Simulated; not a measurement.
# GdSi3 (AuCu3 type): the equilibrium volume, part 2 of 2

At what volume is GdSi3 (AuCu3 type) free of pressure? The start comes from a prototype table, not from a measured structure.

DFT PBEsol, scalar-relativistic, plane waves, PAW. The steps go on from the part before.

## (4) Stepping to 17.076 Å³/atom

Input file input.yaml:

```yaml
crystal:
  lattice:
    - [4.0877524127, 0.0, 0.0]
    - [0.0, 4.0877524127, 0.0]
    - [0.0, 0.0, 4.0877524127]
  atoms:
    - { symbol: Gd, position: [0.0, 0.0, 0.0], spin: 7.48 }
    - { symbol: Si, position: [0.0, 0.5, 0.5] }
    - { symbol: Si, position: [0.5, 0.5, 0.0] }
    - { symbol: Si, position: [0.5, 0.0, 0.5] }
basis:
  ecutwfc: 420
  ecutrho_ratio: 4
kpoints:
  mp_grid: { grid: [8, 8, 8] }
hamiltonian:
  xc: pbesol
scf:
  occupations: { method: gaussian, width: 0.05 }
output:
  forces: true
  stress: true
  eigenvalues: true
  populations: true
magnetization:
  spin_polarized: true
```

Run with:

```bash
$ dft run input.yaml --threads 4 --pin off --max-ram 8192MiB --backend cpu --events-out ev --progress --plain --runs-dir out
```

What it wrote:

```text
Warning: RAYON_NUM_THREADS=4 ignored (pool sized by the plan → 4); use --threads N
Gd: projections on atomic orbitals take those of the free atom [Kr 4d10] 4f7 5s2 5p6 5d1 6s2, of charge +0.00 (hamiltonian.pseudopotentials.projection_atoms); the dataset's partial waves leave at most 2.5e-4 of an orbital's norm unspanned inside its sphere
Engine: dft, aarch64-unknown-linux-gnu
Pseudopotentials: kind: paw
Pseudopotential: Gd, paw, valence charge 18, recommended cutoff 420 eV (normal), Gd.paw
Pseudopotential: Si, paw, valence charge 4, recommended cutoff 420 eV (normal), Si.paw
Functional definition: PBEsol
  exchange = pbesol_x
  correlation = pbesol_c
Crystal: 4 atoms, lattice volume = 68.305 Å³
Basis set: ecut = 420 eV, 1357 PW (Γ), exchange–correlation on 60×60×60 points (8 copies of the dense FFT grid, shifted against one another)
Bands: 23, of which v1, the nominal top of the filled ones, is band 15 counted from 1 (14 counted from 0)
Symmetry: 48 space group operations
Space group: Pm-3m (ITA 221), of the structure as read, at distance tolerance 4.1e-5 Å
Magnetic group: BNS 221.92 (UNI 1594), of the structure as read, at distance tolerance 4.1e-5 Å
k-points: 35 of 512
Non-local potential: Gd, projectors of the file, l = 0: 3, l = 1: 2, l = 2: 2, l = 3: 3
Non-local potential: Si, projectors of the file, l = 0: 2, l = 1: 2, l = 2: 2
PAW form: soft (Blöchl's): semilocal exchange-correlation on the pseudo side does not see the compensation charge
PAW frozen core: Gd, regenerated for the run's functional, and the local potential with it (the file was generated under x = pbe(κ = 0.804, μ = 0.2195149727645171), c = pbe(β = 0.06672455060314922))
PAW frozen core: Si, regenerated for the run's functional, and the local potential with it (the file was generated under x = pbe(κ = 0.804, μ = 0.2195149727645171), c = pbe(β = 0.06672455060314922))
PAW one-centre angular grid: Gd, 590 points (default); XC on 64 Gauss nodes
PAW one-centre angular grid: Si, 110 points (default); XC on 64 Gauss nodes
Initial density: superposition of atomic densities (chi_scale 0.1, normalization cell, long waves kept (reshape's long-wave potential 0.00 eV rms))
Starting moments: Σ|m| = 7.48 μB on 1 of 4 sites
Initial wavefunctions: pseudopotential atomic-orbital guess
Functional: x = pbesol(κ = 0.804, μ = 0.12345679012345678), c = pbesol(β = 0.046)
SCF iter   1: F=—  HF=-11094.165931 eV  |F-HF|=—  |Δ(HF+E_count)|=         —  Δρ=2.50e-2 (↑1.64e-2 ↓2.50e-2)  dr2=1.32e0  dr2_m=4.61e-2  M=6.578 μB ∫|m|=6.950 μB  β_m=0.30  ethr=3.10e-3  ⟨swp⟩=6.8  Hψ=8225  notcnv=0
Mixer restart at iter 1: flushing history
preconditioner: auto → Kerker (q_TF=auto, 2.379 Å⁻¹)  [metal: Δε(μ)=0.036 eV  Ē_g=9.802 eV  σ=0.050 eV  W_gap=0.39  n_scr=18 (ndim 8)  ℏωp=23.8 eV  f_vac=0.000  D(μ)=1.89/eV (n_scr^D=18)]
spin=Collinear: Kerker preconditioning applied to the charge; magnetization (m = ρ↑ − ρ↓) channel mixes plain (no charge-response kernel on spin).
SCF iter   2: F=—  HF=-11094.030331 eV  |F-HF|=—  |Δ(HF+E_count)|=   1.36e-1  Δρ=1.96e-2 (↑1.18e-2 ↓1.96e-2)  dr2=7.65e-1  dr2_m=3.65e-2  M=6.575 μB ∫|m|=6.961 μB  β_m=0.58  ethr=3.10e-3  ⟨swp⟩=1.8  Hψ=2510  notcnv=0  defer=52
SCF iter   3: F=—  HF=-11093.865755 eV  |F-HF|=—  |Δ(HF+E_count)|=   1.65e-1  Δρ=6.36e-3 (↑3.03e-3 ↓6.36e-3)  dr2=6.14e-2  dr2_m=1.96e-3  M=6.568 μB ∫|m|=7.001 μB  β_m=0.56  ethr=2.55e-3  ⟨swp⟩=2.4  Hψ=2841  notcnv=0  defer=96
SCF iter   4: F=—  HF=-11093.873482 eV  |F-HF|=—  |Δ(HF+E_count)|=   7.73e-3  Δρ=2.77e-3 (↑2.38e-3 ↓2.77e-3)  dr2=6.98e-3  dr2_m=3.14e-3  M=6.589 μB ∫|m|=7.013 μB  β_m=0.78  ethr=2.05e-4  ⟨swp⟩=2.7  Hψ=3681  notcnv=0  defer=96
SCF iter   5: F=—  HF=-11093.879476 eV  |F-HF|=—  |Δ(HF+E_count)|=   5.99e-3  Δρ=7.48e-4 (↑4.47e-4 ↓7.48e-4)  dr2=3.18e-4  dr2_m=1.85e-4  M=6.637 μB ∫|m|=7.017 μB  β_m=0.89  ethr=2.33e-5  ⟨swp⟩=2.2  Hψ=3223  notcnv=0  defer=96
SCF iter   6: F=—  HF=-11093.879806 eV  |F-HF|=—  |Δ(HF+E_count)|=   3.30e-4  Δρ=8.91e-5 (↑7.66e-5 ↓8.91e-5)  dr2=8.79e-6  dr2_m=1.99e-6  M=6.654 μB ∫|m|=7.017 μB  β_m=0.94  ethr=1.06e-6  ⟨swp⟩=2.0  Hψ=2699  notcnv=0  defer=96
SCF iter   7: F=—  HF=-11093.879812 eV  |F-HF|=—  |Δ(HF+E_count)|=   5.69e-6  Δρ=1.98e-5 (↑1.98e-5 ↓1.68e-5)  dr2=5.51e-7  dr2_m=7.59e-8  M=6.655 μB ∫|m|=7.016 μB  β_m=0.97  ethr=2.93e-8  ⟨swp⟩=2.3  Hψ=2490  notcnv=0  defer=96
SCF iter   8: F=—  HF=-11093.879812 eV  |F-HF|=—  |Δ(HF+E_count)|=   7.51e-8  Δρ=1.35e-6 (↑1.33e-6 ↓1.35e-6)  dr2=4.10e-9  dr2_m=1.33e-10  M=6.656 μB ∫|m|=7.016 μB  β_m=0.97  ethr=1.84e-9  ⟨swp⟩=2.2  Hψ=2660  notcnv=0  defer=96
SCF iter   9: F=-11093.879812 eV  HF=-11093.879812 eV  |F-HF|=2.21e-8  |Δ(HF+E_count)|=   1.37e-8  Δρ=4.87e-6 (↑1.16e-6 ↓4.87e-6)  dr2=2.62e-8  dr2_m=2.63e-9  M=6.656 μB ∫|m|=7.016 μB  ethr=1.37e-11  ⟨swp⟩=5.7  Hψ=6561  notcnv=0
SCF 1 converged in 9 iterations: F = -11093.879812 eV  dr2 = 2.62e-8
SCF converged after 9 iterations
Magnetization: 6.6559 μB (18.3280 up, 11.6720 down)
Absolute magnetization: 7.0158 μB (∫|ρ↑−ρ↓|, with the PAW one-centre terms)
Spin contamination: 0.2394 ħ² per cell (⟨S²⟩ above its minimum at these occupations)
Per-site moments (μB) at R_I (Å): [(6.782444519332151, 1.192321948468134), (-0.04448820913846933, 1.192321948468134), (-0.04448820913846889, 1.192321948468134), (-0.044488209138469056, 1.192321948468134)]
Free energy (F): -11093.879812 eV
Harris-Foulkes:  -11093.879812 eV  (|F-HF|=2.21e-8)
Internal energy: -11093.876277 eV  (E = F + TS)
E sigma→0 (E₀):  -11093.878045 eV
Entropy (-TS):   -0.003535 eV (-0.884 meV/atom)
Fermi energy:    12.612030 eV
--- Per-component energies (eV) ---
  E_band       = 71.402117
  E_kinetic    = 530.199401
  E_local      = -2384.264020  (includes V_loc(G=0)·N_el)
  E_nonlocal   = 369.331058
  E_hartree    = 1033.839642
  E_xc         = -400.383984
  E_vxc        = -399.023973  (∫ρ·V_xc dr)
  E_paw        = -7842.599794  (= ΣΔE_a)
  E_vpaw       = -112.529808  (= ΣTr[D̂ρ^β])
  E_aug_tail   = 0.000019  (compensation charges beyond the density's cutoff)
  E_ewald      = -2400.754453
  E_core_change = 0.755853  (= ΣΔE_core)
  E_smearing   = -0.003535  (= −TS)
  E_closure    = 0.000000  (closes the sum)
  Σ components = -11093.879812   (vs F -11093.879812, Δ=0.00e0)
--- Forces (eV/Å), atoms counted from 1 ---
  atom   1  Gd    -0.00000000     0.00000000    -0.00000000
  atom   2  Si     0.00000000     0.00000000    -0.00000000
  atom   3  Si     0.00000000    -0.00000000     0.00000000
  atom   4  Si     0.00000000     0.00000000    -0.00000000
  max |Σ_I F_I| component: 3.94e-31 eV/Å
--- Stress (GPa, compression-positive) ---
       -0.053504      -0.000000       0.000000
       -0.000000      -0.053504       0.000000
        0.000000       0.000000      -0.053504
  P = ⅓ Tr σ = -0.0535 GPa (-0.535 kbar)
--- Band table (eV; the first three rows and the last of 70) ---
  k-point 0 ↑: bands = ["-31.5846", "-9.1890", "-9.1890", "-9.1890", "0.5519", "7.1381", "7.1381", "8.6398", "8.6398", "8.6398", "8.8559", "8.8559", "8.8559", "8.9606", "9.7832", "9.7832", "9.7832", "13.7877", "13.7877", "13.7877", "13.9615", "15.0603", "15.0603"]
  k-point 1 ↑: bands = ["-31.5838", "-9.2224", "-9.1858", "-9.1858", "0.7199", "6.5649", "7.2516", "8.6560", "8.6560", "8.7576", "8.8596", "8.8596", "8.8676", "8.9575", "9.7105", "9.7105", "10.0459", "13.2307", "13.2307", "13.6277", "13.8678", "14.4922", "16.0392"]
  k-point 2 ↑: bands = ["-31.5818", "-9.3014", "-9.1783", "-9.1783", "1.2035", "5.4129", "7.5710", "8.7062", "8.7062", "8.8534", "8.8691", "8.8691", "8.9195", "8.9502", "9.5003", "9.5003", "10.8192", "12.0642", "12.7398", "12.7398", "14.0800", "15.5024", "16.3214"]
  k-point 34 ↓: bands = ["-28.6082", "-7.2766", "-7.2766", "-7.2766", "4.7773", "4.7773", "4.7773", "6.4583", "9.3427", "9.3427", "9.3427", "13.8420", "13.8420", "13.8420", "13.9662", "13.9662", "13.9662", "14.0934", "14.7756", "17.2352", "17.2352", "18.7884", "18.7884"]
--- Löwdin populations: 4 sites ---
  site symbol       q [e]    m [muB]
     0     Gd     18.2671     6.8737
     1     Si      3.8459    -0.0657
     2     Si      3.8459    -0.0657
     3     Si      3.8459    -0.0657
  spilling = 0.006507 (of n_electrons = 30.000000)
```

It took 2.6 s on 4 threads of Arm Neoverse V2, shared host; peak memory 0.46 GiB.

In short: volume 17.076 Å³/atom, pressure -0.05 GPa, a metal on this mesh, moments in the atoms' spheres Gd 6.78 μB.

## (5) The way to zero pressure

```
step   level   mesh  relaxed  volume (Å³/atom)  pressure (GPa)
   2  PBEsol  8×8×8  nothing            18.789           -7.31
   3  PBEsol  8×8×8  nothing            17.873           -3.88
   4  PBEsol  8×8×8  nothing            17.076           -0.05
```

How the cell compares, before and after:

| cell as typed | before | after | change |
| --- | --- | --- | --- |
| a (Å) | 4.220 | 4.088 | -3.1 % |
| b (Å) | 4.220 | 4.088 | -3.1 % |
| c (Å) | 4.220 | 4.088 | -3.1 % |
| volume (Å³/atom) | 18.789 | 17.076 | -9.1 % |
| shortest distance (Å) | 2.984 | 2.890 | -3.1 % |
| space group | Pm-3m | Pm-3m | same |

## (6) What came out

This closing draws on all 2 parts. Changes of volume or cell count from the first structure of part 1.

| quantity | value |
| --- | --- |
| volume | 17.076 Å³/atom |
| pressure | -0.05 GPa |
| conventional cell | a = 4.088 Å, b = 4.088 Å, c = 4.088 Å, α = 90.00°, β = 90.00°, γ = 90.00° |
| gap on the mesh | none (metal) |
| spin moments in spheres | Gd 6.78 μB |

In words: From the first run shown, the volume went from 18.79 to 17.08 Å³/atom (-9.1 %) in 3 runs, where the pressure is zero within 0.05 GPa. No U acts on the 4f shell, so its levels can lie too near the Fermi level. Spin–orbit coupling is left out, though the cell holds Gd; it splits the 4f levels.
